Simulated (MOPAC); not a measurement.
# A workflow on CH5FGeO (SMILES FC[O][GeH3]), part 2 of 2

MOPAC 23.2.5. Earlier steps stand in the parts before.

## Step 4: Energy and one-electron properties at PM3 (run 3)

The input, job.mop:

```
PM3 MULLIK 1SCF SUPER PL THREADS=1 AUX(PRECISION=6)
CH5FGeO

F 0.000000 1 0.000000 1 0.000000 1
C 1.356584 1 0.000000 1 0.000000 1
O 1.683920 1 1.331401 1 0.000000 1
Ge 0.673956 1 2.268271 1 -1.185733 1
H 1.750598 1 -0.447494 1 0.924851 1
H 1.711060 1 -0.546963 1 -0.890538 1
H -0.674161 1 2.696508 1 -0.639929 1
H 1.451539 1 3.536582 1 -1.490172 1
H 0.430193 1 1.559002 1 -2.501610 1
```

Started as:

```console
$ mopac job.mop
```

job.out:

```text
MOPAC v23.2.5
PM3 CALCULATION RESULTS

 *  PM3        - The PM3 Hamiltonian to be used
 *  1SCF       - DO 1 SCF AND THEN STOP
 *  THREADS=1  - MULTI-THREADING NOT USED
 *  AUX        - OUTPUT AUXILIARY INFORMATION
 *  SUPER      - PRINT SUPERDELOCALIZABILITIES
 *  MULLIK     - THE MULLIKEN ANALYSIS TO BE PERFORMED
 *  PL         - MONITOR CONVERGENCE IN DENSITY MATRIX
PM3 MULLIK 1SCF SUPER PL THREADS=1 AUX(PRECISION=6)
 CH5FGeO

   ATOM   CHEMICAL          X               Y               Z
  NUMBER   SYMBOL      (ANGSTROMS)     (ANGSTROMS)     (ANGSTROMS)

     1       F          0.00000000  *   0.00000000  *   0.00000000  *
     2       C          1.35658400  *   0.00000000  *   0.00000000  *
     3       O          1.68392000  *   1.33140100  *   0.00000000  *
     4      Ge          0.67395600  *   2.26827100  *  -1.18573300  *
     5       H          1.75059800  *  -0.44749400  *   0.92485100  *
     6       H          1.71106000  *  -0.54696300  *  -0.89053800  *
     7       H         -0.67416100  *   2.69650800  *  -0.63992900  *
     8       H          1.45153900  *   3.53658200  *  -1.49017200  *
     9       H          0.43019300  *   1.55900200  *  -2.50161000  *

          CARTESIAN COORDINATES

    NO.       ATOM           X           Y           Z

     1         F          0.0000      0.0000      0.0000
     2         C          1.3566      0.0000      0.0000
     3         O          1.6839      1.3314      0.0000
     4        Ge          0.6740      2.2683     -1.1857
     5         H          1.7506     -0.4475      0.9249
     6         H          1.7111     -0.5470     -0.8905
     7         H         -0.6742      2.6965     -0.6399
     8         H          1.4515      3.5366     -1.4902
     9         H          0.4302      1.5590     -2.5016

           Empirical Formula: C H5 O F Ge  =     9 atoms

      MOLECULAR POINT GROUP   :   C1

      RHF CALCULATION, NO. OF DOUBLY OCCUPIED LEVELS = 13

 ITERATION   1 PLS= 0.100E+01 0.000E+00 ENERGY     2939.147672 DELTAE 2839.1476722
 ITERATION   2 PLS= 0.111E+01 0.000E+00 ENERGY       14.222779 DELTAE-2924.9248937
 ITERATION   3 PLS= 0.135E+00 0.000E+00 ENERGY      -53.238786 DELTAE  -67.4615642
 ITERATION   4 PLS= 0.658E-01 0.000E+00 ENERGY     -105.376006 DELTAE  -52.1372203
 ITERATION   5 PLS= 0.200E-01 0.000E+00 ENERGY      -81.434495 DELTAE   23.9415112
 ITERATION   6 PLS= 0.266E-01 0.000E+00 ENERGY      -82.986820 DELTAE   -1.5523256
 ITERATION   7 PLS= 0.129E-01 0.000E+00 ENERGY      -84.246756 DELTAE   -1.2599353
 ITERATION   8 PLS= 0.549E-02 0.000E+00 ENERGY      -83.551001 DELTAE    0.6957547
 ITERATION   9 PLS= 0.177E-02 0.000E+00 ENERGY      -83.554933 DELTAE   -0.0039319
 ITERATION  10 PLS= 0.101E-02 0.000E+00 ENERGY      -83.556287 DELTAE   -0.0013540
 ITERATION  11 PLS= 0.413E-03 0.000E+00 ENERGY      -83.556089 DELTAE    0.0001982

 -------------------------------------------------------------------------------
 PM3 MULLIK 1SCF SUPER PL THREADS=1 AUX(PRECISION=6)
 CH5FGeO

     1SCF WAS SPECIFIED, SO BFGS WAS NOT USED
     SCF FIELD WAS ACHIEVED

                              PM3 CALCULATION

          FINAL HEAT OF FORMATION =        -83.55613 KCAL/MOL =    -349.59884 KJ/MOL

          COSMO AREA              =        112.35 SQUARE ANGSTROMS
          COSMO VOLUME            =        101.20 CUBIC ANGSTROMS

          IONIZATION POTENTIAL    =         10.702714 EV
          HOMO LUMO ENERGIES (EV) =        -10.703  0.109
          NO. OF FILLED LEVELS    =         13
          MOLECULAR WEIGHT        =        124.6383         POINT GROUP:  C1

          MOLECULAR DIMENSIONS (Angstroms)

            Atom       Atom       Distance
            H     8    H     5     4.66847
            H     7    H     6     2.91235
            H     9    O     3     2.28668

          SCF CALCULATIONS        =          1

          WALL-CLOCK TIME         =      0.008 SECONDS
          COMPUTATION TIME        =      0.008 SECONDS

   ATOM   CHEMICAL          X               Y               Z
  NUMBER   SYMBOL      (ANGSTROMS)     (ANGSTROMS)     (ANGSTROMS)

     1       F          0.00000000  *   0.00000000  *   0.00000000  *
     2       C          1.35658400  *   0.00000000  *   0.00000000  *
     3       O          1.68392000  *   1.33140100  *   0.00000000  *
     4      Ge          0.67395600  *   2.26827100  *  -1.18573300  *
     5       H          1.75059800  *  -0.44749400  *   0.92485100  *
     6       H          1.71106000  *  -0.54696300  *  -0.89053800  *
     7       H         -0.67416100  *   2.69650800  *  -0.63992900  *
     8       H          1.45153900  *   3.53658200  *  -1.49017200  *
     9       H          0.43019300  *   1.55900200  *  -2.50161000  *

                             CARTESIAN COORDINATES

   1    F        0.000000000     0.000000000     0.000000000
   2    C        1.356584000     0.000000000     0.000000000
   3    O        1.683920000     1.331401000     0.000000000
   4   Ge        0.673956000     2.268271000    -1.185733000
   5    H        1.750598000    -0.447494000     0.924851000
   6    H        1.711060000    -0.546963000    -0.890538000
   7    H       -0.674161000     2.696508000    -0.639929000
   8    H        1.451539000     3.536582000    -1.490172000
   9    H        0.430193000     1.559002000    -2.501610000

           Empirical Formula: C H5 O F Ge  =     9 atoms

      MOLECULAR POINT GROUP   :   C1

                  EIGENVALUES
 -37.37647 -28.05171 -20.62612 -18.63180 -18.39916 -17.64526 -16.15260 -14.52324
 -14.42918 -12.98018 -12.15826 -11.71161 -10.70271   0.10931   0.29564   0.43385
   2.78025   2.85687   3.88466   4.26801   5.12690

           SUPERDELOCALIZABILITIES

 Mulliken electronegativity:        5.296704
 Parr & Pople absolute hardness:    5.406010
 Schuurmann MO shift alpha:        -5.296704

 Ehomo:                           -10.702714
 Elumo:                             0.109306

  a   n        Dn(r)        De(r)   q(r) - Z(r)

  F   1    -0.095698    -0.613645    -7.171580
  C   2    -0.460805    -0.288724    -3.771687
  O   3    -0.199268    -0.649491    -6.436749
 Ge   4    -0.724562    -0.437546    -3.535283

 Total:    -1.480333    -1.989406

  a   n        piS(r)

  F   1    -0.058816
  C   2    -0.168224
  O   3    -0.124491
 Ge   4    -0.269613

 Total:    -0.621144

  a   n       homo-1         homo         lumo       lumo+1

  F   1     7.123724     3.038220     1.295594     0.100533
  C   2     6.579143     5.142805     1.464204     1.534714
  O   3    21.927863    50.725675    20.756404     1.794849
 Ge   4    28.832752    10.486493    60.196682    48.425962

              NET ATOMIC CHARGES AND DIPOLE CONTRIBUTIONS

  ATOM NO.   TYPE          CHARGE      No. of ELECS.   s-Pop       p-Pop
    1          F          -0.171576        7.1716     1.78545     5.38613
    2          C           0.228339        3.7717     1.13677     2.63490
    3          O          -0.436782        6.4368     1.82870     4.60808
    4         Ge           0.464870        3.5351     0.71211     2.82302
    5          H           0.050379        0.9496     0.94962
    6          H           0.023442        0.9766     0.97656
    7          H          -0.055171        1.0552     1.05517
    8          H          -0.041866        1.0419     1.04187
    9          H          -0.061634        1.0616     1.06163
 DIPOLE           X         Y         Z       TOTAL
 POINT-CHG.    -0.164     0.214    -1.314     1.342
 HYBRID         0.217    -0.362     0.052     0.425
 SUM            0.052    -0.148    -1.262     1.272

          ATOMIC ORBITAL ELECTRON POPULATIONS

     Atom    s        px        py        pz
    1  F   1.78545   1.43677   1.96560   1.98376
    2  C   1.13677   0.78852   0.86754   0.97883
    3  O   1.82870   1.71163   1.19371   1.70275
    4 Ge   0.71211   0.96234   0.96226   0.89841
    5  H   0.94962
    6  H   0.97656
    7  H   1.05517
    8  H   1.04187
    9  H   1.06163

           MULLIKEN POPULATION ANALYSIS

        MULLIKEN POPULATIONS AND CHARGES

      NO.  ATOM   POPULATION      CHARGE
        1    F     7.177476     -0.177476
        2    C     3.915116      0.084884
        3    O     6.455295     -0.455295
        4   Ge     3.432364      0.567636
        5    H     0.882188      0.117812
        6    H     0.912285      0.087715
        7    H     1.077544     -0.077544
        8    H     1.056803     -0.056803
        9    H     1.090930     -0.090930

 *                    *
 * JOB ENDED NORMALLY *
 *                    *

 TOTAL JOB TIME:             0.01 SECONDS

 == MOPAC DONE ==
```

Wall time 0.06 s (1 thread of Arm Neoverse V1, shared host).

Atomic charges (e):

```tsv
atom	program's own	Mulliken
F1	-0.172	-0.177
C2	+0.228	+0.085
O3	-0.437	-0.455
Ge4	+0.465	+0.568
H5	+0.050	+0.118
H6	+0.023	+0.088
H7	-0.055	-0.078
H8	-0.042	-0.057
H9	-0.062	-0.091
```

## Step 5: The triplet: the energy at PM3 (run 4)

The input, ch5fgeo.mop:

```
1SCF TRIPLET DISP UHF PM3 AUX(PRECISION=9) THREADS=1
CH5FGeO charge 0

F      0.000000 +1     0.000000 +1     0.000000 +1
C      1.356584 +1     0.000000 +1     0.000000 +1
O      1.683920 +1     1.331401 +1     0.000000 +1
Ge     0.673956 +1     2.268271 +1    -1.185733 +1
H      1.750598 +1    -0.447494 +1     0.924851 +1
H      1.711060 +1    -0.546963 +1    -0.890538 +1
H     -0.674161 +1     2.696508 +1    -0.639929 +1
H      1.451539 +1     3.536582 +1    -1.490172 +1
H      0.430193 +1     1.559002 +1    -2.501610 +1
```

Started as:

```console
$ mopac ch5fgeo.mop
```

ch5fgeo.out, cut to the lines that bear on the results:

```text
MOPAC v23.2.5
PM3 CALCULATION RESULTS
[...]
           Empirical Formula: C H5 O F Ge  =     9 atoms
      MOLECULAR POINT GROUP   :   C1
[...]
     SCF FIELD WAS ACHIEVED
[...]
                              SUM =         -9.91638 KCAL/MOL = FINAL HEAT OF FORMATION
          TOTAL ENERGY            =      -1013.89175 EV
          ELECTRONIC ENERGY       =      -2640.42422 EV
          CORE-CORE REPULSION     =       1626.53247 EV
          COSMO AREA              =        112.35 SQUARE ANGSTROMS
          COSMO VOLUME            =        101.20 CUBIC ANGSTROMS
          IONIZATION POTENTIAL    =          7.545031 EV
          ALPHA SOMO LUMO (EV)    =         -7.545  0.545
          BETA  SOMO LUMO (EV)    =        -11.370 -2.667
          NO. OF ALPHA ELECTRONS  =         14
          NO. OF BETA  ELECTRONS  =         12
          MOLECULAR WEIGHT        =        124.6383         POINT GROUP:  C1
[...]
              NET ATOMIC CHARGES AND DIPOLE CONTRIBUTIONS
  ATOM NO.   TYPE          CHARGE      No. of ELECS.   s-Pop       p-Pop
    1          F          -0.136535        7.1365     1.78037     5.35616
    2          C           0.162262        3.8377     1.14467     2.69307
    3          O          -0.044620        6.0446     1.87672     4.16790
    4         Ge           0.129850        3.8701     0.65430     3.21585
    5          H           0.069964        0.9300     0.93004
    6          H           0.108481        0.8915     0.89152
    7          H          -0.077296        1.0773     1.07730
    8          H          -0.102314        1.1023     1.10231
    9          H          -0.109792        1.1098     1.10979
 DIPOLE           X         Y         Z       TOTAL
 POINT-CHG.     1.907    -2.867     1.396     3.716
 HYBRID        -0.332     0.337    -0.510     0.695
 SUM            1.575    -2.530     0.887     3.109
[...]
                    (S**2)  =    2.009506
[...]
 * JOB ENDED NORMALLY *
[...]
```

Run time: 0.09 s. Hardware: 1 thread of Arm Neoverse V1, shared host.

## Step 6: The triplet: a geometry optimisation at PM3 (run 5)

The input, job.mop:

```
PM3 TRIPLET GNORM=0.05 UHF CYCLES=200 THREADS=1 AUX(PRECISION=6)
CH5FGeO, PM3

F      0.000000 +1     0.000000 +1     0.000000 +1
C      1.356584 +1     0.000000 +1     0.000000 +1
O      1.683920 +1     1.331401 +1     0.000000 +1
Ge     0.673956 +1     2.268271 +1    -1.185733 +1
H      1.750598 +1    -0.447494 +1     0.924851 +1
H      1.711060 +1    -0.546963 +1    -0.890538 +1
H     -0.674161 +1     2.696508 +1    -0.639929 +1
H      1.451539 +1     3.536582 +1    -1.490172 +1
H      0.430193 +1     1.559002 +1    -2.501610 +1
```

Started as:

```console
$ mopac job.mop
```

job.out, cut to the lines that bear on the results:

```text
MOPAC v23.2.5
PM3 CALCULATION RESULTS
[...]
 *  GNORM      - EXIT WHEN GRADIENT NORM DROPS BELOW 0.050
[...]
           Empirical Formula: C H5 O F Ge  =     9 atoms
      MOLECULAR POINT GROUP   :   C1
[...]
 CYCLE:     1 TIME:   0.008 TIME LEFT:  2.00D  GRAD.:   105.685 HEAT: -9.916376
[...]
 CYCLE:    73 TIME:   0.000 TIME LEFT:  2.00D  GRAD.:     0.043 HEAT: -21.07853
[...]
     SCF FIELD WAS ACHIEVED
[...]
          FINAL HEAT OF FORMATION =        -21.07854 KCAL/MOL =     -88.19260 KJ/MOL
          COSMO AREA              =        114.00 SQUARE ANGSTROMS
          COSMO VOLUME            =        102.51 CUBIC ANGSTROMS
          GRADIENT NORM           =          0.04322          =       0.01441 PER ATOM
          IONIZATION POTENTIAL    =          7.820638 EV
          ALPHA SOMO LUMO (EV)    =         -7.821  0.981
          BETA  SOMO LUMO (EV)    =        -11.561 -2.303
          NO. OF ALPHA ELECTRONS  =         14
          NO. OF BETA  ELECTRONS  =         12
          MOLECULAR WEIGHT        =        124.6383         POINT GROUP:  Cs
[...]
              NET ATOMIC CHARGES AND DIPOLE CONTRIBUTIONS
  ATOM NO.   TYPE          CHARGE      No. of ELECS.   s-Pop       p-Pop
    1          F          -0.140727        7.1407     1.77781     5.36292
    2          C           0.173341        3.8267     1.13881     2.68785
    3          O          -0.069980        6.0700     1.87452     4.19546
    4         Ge           0.148444        3.8516     0.65022     3.20133
    5          H           0.102429        0.8976     0.89757
    6          H           0.102342        0.8977     0.89766
    7          H          -0.102907        1.1029     1.10291
    8          H          -0.110123        1.1101     1.11012
    9          H          -0.102818        1.1028     1.10282
 DIPOLE           X         Y         Z       TOTAL
 POINT-CHG.     1.913    -3.123     2.106     4.225
 HYBRID        -0.225     0.192    -0.167     0.339
 SUM            1.688    -2.932     1.940     3.899
[...]
                    (S**2)  =    2.011071
[...]
 * JOB ENDED NORMALLY *
[...]
```

Wall time 0.3 s (1 thread of Arm Neoverse V1, shared host).

The path in brief:

```tsv
step	energy from the first frame kept (eV)	largest force (eV/Å)
0	0.0000	3.5252
3	-0.2202	2.1549
6	-0.3330	0.7117
9	-0.3932	0.4095
12	-0.4313	0.6254
15	-0.4574	0.3269
18	-0.4742	0.1308
21	-0.4780	0.1028
24	-0.4802	0.1038
27	-0.4816	0.0327
30	-0.4818	0.0146
33	-0.4818	0.0075
36	-0.4819	0.0096
39	-0.4823	0.0253
42	-0.4830	0.0212
45	-0.4835	0.0537
48	-0.4836	0.0809
51	-0.4840	0.0107
54	-0.4840	0.0087
57	-0.4840	0.0042
60	-0.4840	0.0410
63	-0.4840	0.0075
66	-0.4837	0.0789
69	-0.4840	0.0063
72	-0.4840	0.0008
```

After the run. Bond lengths: F1–C2 1.351 Å, C2–O3 1.330 Å, O3–Ge4 1.967 Å, C2–H5 1.109 Å, C2–H6 1.109 Å, Ge4–H7 1.491 Å, Ge4–H8 1.495 Å, Ge4–H9 1.491 Å. Some angles: F1–C2–O3 106.4°, C2–O3–Ge4 117.9°, F1–C2–H5 111.2°, F1–C2–H6 111.2°, O3–C2–H5 109.0°, O3–C2–H6 109.0°, O3–Ge4–H7 107.6°, O3–Ge4–H8 98.8°, O3–Ge4–H9 107.4°, H5–C2–H6 109.9°.

## Step 7: Outcome

The summary covers parts 1 to 2.

| quantity | value |
| --- | --- |
| run 1, PM3: dipole moment | 1.27 D |
| run 1, PM3: HOMO energy | -10.70 eV |
| run 1, PM3: LUMO energy | 0.11 eV |
| run 1, PM3: HOMO–LUMO gap | 10.81 eV |
| run 1, PM3: heat of formation | -83.6 kcal/mol |
| run 2, PM3: lowest harmonic wavenumber | 111 cm⁻¹ |
| run 2, PM3: highest harmonic wavenumber | 2962 cm⁻¹ |
| run 2, PM3: zero-point energy | 143.1 kJ/mol |
| triplet, run 4: total energy | -37.25983 Eh |
| triplet, run 4: dipole moment | 3.11 D |
| triplet, run 4: HOMO energy (over α and β) | -7.54 eV |
| triplet, run 4: LUMO energy (over α and β) | -2.67 eV |
| triplet, run 4: heat of formation | -9.9 kcal/mol |
| triplet, run 4: ⟨S²⟩ | 2.010 |
| triplet, run 5: dipole moment | 3.90 D |
| triplet, run 5: HOMO energy (over α and β) | -7.82 eV |
| triplet, run 5: LUMO energy (over α and β) | -2.30 eV |
| triplet, run 5: heat of formation | -21.1 kcal/mol |
| triplet, run 5: ⟨S²⟩ | 2.011 |
| vertical energy of the triplet above the singlet | 3.193 eV |
| adiabatic energy of the triplet above the singlet (no zero-point term) | 2.709 eV |

What this shows: At this shape the triplet lies 3.19 eV (74 kcal/mol) above the singlet. The adiabatic energy of the triplet above the singlet (no zero-point term) is 2.71 eV (62 kcal/mol). The optimisation (run 1, PM3) took 35 steps and changed the energy by -0.057 eV. All 21 modes (run 2, PM3) are real, so the shape is a minimum at this level. The optimisation (triplet, run 5) took 72 steps and changed the energy by -0.484 eV.
